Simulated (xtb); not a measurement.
# GFN2-xTB run of CH5FGe (SMILES [CH3][GeH2][F])

Aim: the electronic atomisation energy of CH5FGe at GFN2-xTB, from 5 runs. 

The calculation is run with xtb 6.7.1.

5 further runs of the same task are left out: 5 set aside as unsound or not needed.

## (1) The system as given

The species is CH5FGe (8 atoms), meant as a singlet with charge 0. As SMILES, `[CH3][GeH2][F]`. The coordinates come from a PBE0-D4/def2-TZVP relaxation.

Bond lengths: C1–Ge2 1.936 Å, Ge2–F3 1.748 Å, C1–H4 1.092 Å, C1–H5 1.090 Å, C1–H6 1.090 Å, Ge2–H7 1.538 Å, Ge2–H8 1.538 Å. Some angles: C1–Ge2–F3 106.4°, C1–Ge2–H7 113.5°, C1–Ge2–H8 113.5°, F3–Ge2–H7 105.5°, F3–Ge2–H8 105.5°, Ge2–C1–H4 110.2°, Ge2–C1–H5 109.9°, Ge2–C1–H6 109.9°, H7–Ge2–H8 111.6°, H4–C1–H5 108.8°.

## (2) Energy and forces at GFN2-xTB

Contents of mol.xyz:

```xyz
8
CH5FGe
C     -0.59820     0.78910    -0.33210
Ge     0.46830    -0.73450     0.20740
F      1.43700    -0.20390     1.56220
H     -1.22950     0.52610    -1.18310
H      0.05260     1.61550    -0.61900
H     -1.23520     1.10820     0.49320
H      1.47320    -1.18880    -0.86410
H     -0.36810    -1.91160     0.73560
```

Command:

```bash
xtb mol.xyz --grad | tee xtb.out
```

Standard output:

```text
* xtb version 6.7.1
[...]
          :  # basis functions                  23          :
[...]
          :  # electrons                        20          :
[...]
          :  Hamiltonian                  GFN2-xTB          :
[...]
          :  net charge                          0          :
          :  unpaired electrons                  0          :
[...]
   *** convergence criteria satisfied after 11 iterations ***
[...]
         ::                     SUMMARY                     ::
         :::::::::::::::::::::::::::::::::::::::::::::::::::::
         :: total energy             -11.382457008865 Eh    ::
         :: gradient norm              0.020819776941 Eh/a0 ::
         :: HOMO-LUMO gap              8.237832849213 eV    ::
         ::.................................................::
         :: SCC energy               -11.453655514645 Eh    ::
         :: -> isotropic ES            0.009686691965 Eh    ::
         :: -> anisotropic ES          0.001370594312 Eh    ::
         :: -> anisotropic XC          0.002677357205 Eh    ::
         :: -> dispersion             -0.002952286916 Eh    ::
         :: repulsion energy           0.071198505780 Eh    ::
         :: add. restraining           0.000000000000 Eh    ::
         :: total charge              -0.000000000000 e     ::
         :::::::::::::::::::::::::::::::::::::::::::::::::::::
[...]
        10        2.0000           -0.4336751             -11.8009 (HOMO)
        11                         -0.1309403              -3.5631 (LUMO)
[...]
     #   Z          covCN         q      C6AA      α(0)
     1   6          3.665    -0.146    23.618     6.970
     2  32          3.463     0.243   170.372    23.618
     3   9          0.715    -0.275    12.044     4.098
     4   1          0.924     0.055     2.264     2.353
     5   1          0.925     0.068     2.109     2.271
     6   1          0.925     0.068     2.110     2.272
     7   1          0.928    -0.006     3.171     2.785
     8   1          0.928    -0.006     3.171     2.784
[...]
molecular dipole:
                 x           y           z       tot (Debye)
 q only:       -0.656      -0.010      -0.760
   full:       -0.779       0.112      -0.846       2.936
molecular quadrupole (traceless):
[...]
          | TOTAL ENERGY              -11.382457008865 Eh   |
          | GRADIENT NORM               0.020819776941 Eh/α |
          | HOMO-LUMO GAP               8.237832849213 eV   |
           -------------------------------------------------
[...]
```

Standard error:

```text
normal termination of xtb
```

It took 0.03 s on 1 thread of Arm Neoverse N1, shared host.

## (3) The C atom: the energy at GFN2-xTB

Contents of start.xyz:

```xyz
1
start
C      0.00000000     0.00000000     0.00000000
```

Run the same way, it converges to -1.79330 Eh (log not shown).

## (4) The F atom: the energy at GFN2-xTB

Contents of mol.xyz:

```xyz
1
F
F      0.00000     0.00000     0.00000
```

Run the same way, it converges to -4.61934 Eh (log not shown).

## (5) The Ge atom: the energy at GFN2-xTB

Contents of start.xyz:

```xyz
1
start
Ge     0.000000     0.000000     0.000000
```

Run the same way, it converges to -1.80809 Eh (log not shown).

## (6) The H atom: a single-point energy at GFN2-xTB

Contents of geom.xyz:

```xyz
1
start
H      0.000000     0.000000     0.000000
```

Run the same way, it converges to -0.39348 Eh (log not shown).

## (7) Summary of results

At GFN2-xTB:

| quantity | value |
| --- | --- |
| molecule: total energy | -11.38246 Eh |
| molecule: dipole moment | 2.94 D |
| molecule: HOMO energy | -11.80 eV |
| molecule: LUMO energy | -3.56 eV |
| molecule: HOMO–LUMO gap | 8.24 eV |
| molecule: dispersion energy | -7.75 kJ/mol |
| molecule: largest force on an atom | 0.737 eV/Å |
| molecule: mean polarisability (D4 model) | 47.2 bohr³ |
| C atom: total energy | -1.79330 Eh |
| C atom: dipole moment | 0.00 D |
| C atom: HOMO energy (partly filled) | -12.88 eV |
| C atom: LUMO energy | -12.88 eV |
| C atom: mean polarisability (D4 model) | 12.3 bohr³ |
| F atom: total energy | -4.61934 Eh |
| F atom: dipole moment | 0.00 D |
| F atom: HOMO energy (partly filled) | -15.75 eV |
| F atom: mean polarisability (D4 model) | 3.6 bohr³ |
| Ge atom: total energy | -1.80809 Eh |
| Ge atom: dipole moment | 0.00 D |
| Ge atom: HOMO energy (partly filled) | -6.11 eV |
| Ge atom: LUMO energy | -6.11 eV |
| Ge atom: mean polarisability (D4 model) | 41.6 bohr³ |
| H atom: total energy | -0.39348 Eh |
| H atom: dipole moment | 0.00 D |
| H atom: HOMO energy (partly filled) | -10.71 eV |
| H atom: mean polarisability (D4 model) | 5.0 bohr³ |
| electronic atomisation energy | 32.499 eV |

In words: The method runs without spin polarisation, so open shells lack the exchange term that lowers high spin: such energies come out too high. The largest force (molecule) is 0.74 eV/Å: the shape isn't a stationary point for this species at this level. Taking the molecule apart into free atoms costs 32.50 eV (749 kcal/mol), before zero-point energy and without spin-orbit coupling. Tight-binding and semi-empirical models aren't fitted to free atoms, so this value can be far from the true one.
